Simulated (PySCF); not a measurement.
# C3N3Tm (Tm(NC)3): the cost of one run

The runs use PySCF 2.14.0; PBE0, Tm lcecp-1-SVP with ECP58, N def2-SVP, C def2-SVP; scalar-relativistic core potentials, no spin–orbit coupling.

1 further run of the same task is left out (for a known fault of the program).

### 1 Where the work starts

7 atoms, charge 0, spin multiplicity 1.

Bond lengths: Tm1–N2 2.297 Å, Tm1–N4 2.297 Å, Tm1–N6 2.297 Å, N2–C3 1.180 Å, N4–C5 1.180 Å, N6–C7 1.180 Å. Angles: N2–Tm1–N4 120.0°, N2–Tm1–N6 120.0°, N4–Tm1–N6 120.0°, Tm1–N2–C3 180.0°, Tm1–N4–C5 180.0°, Tm1–N6–C7 180.0°.

As a file:

```
Tm    0.00000    0.00000    0.00000
N     2.29710    0.00000    0.00000
C     3.47710    0.00000    0.00000
N    -1.14850    1.98930    0.00000
C    -1.73850    3.01130    0.00000
N    -1.14860   -1.98930    0.00000
C    -1.73860   -3.01130    0.00000
```

Formal oxidation states: Tm +3. Each metal's 12 4f electrons lie in its core potential, so multiplicities, spins and levels count the valence alone.

### 2 SCF at the start, singlet

run.py (the lines that set the calculation) reads:

```python
mol = gto.M(atom='''
Tm     0.00000     0.00000     0.00000
N      2.29710     0.00000     0.00000
C      3.47710     0.00000     0.00000
N     -1.14850     1.98930     0.00000
C     -1.73850     3.01130     0.00000
N     -1.14860    -1.98930     0.00000
C     -1.73860    -3.01130     0.00000''',
    basis={'Tm': 'lcecp-1-SVP', 'N': 'def2-SVP', 'C': 'def2-SVP'},
    ecp={'Tm': 'lcecp-1-SVP'},
    charge=0, spin=0)
mf = dft.RKS(mol, xc='PBE0')
mf.grids.atom_grid = (50, 194)  # f atoms: unpruned, at least (60, 302)
mf = mf.density_fit()  # fitting sets: Tm AutoAux, N def2-universal-JKFIT, C def2-universal-JKFIT
mf.conv_tol = 1e-08; mf.max_cycle = 55
mf.kernel(dm0)  # dm0: free metal ions and neutral atoms
```

Run with:

```bash
> OMP_NUM_THREADS=2 python run.py
```

**Question.** How long does this run take on 2 threads of Arm Neoverse V2, shared host, and how much memory does it need?

About 4 s, with a peak of 0.6 GiB.
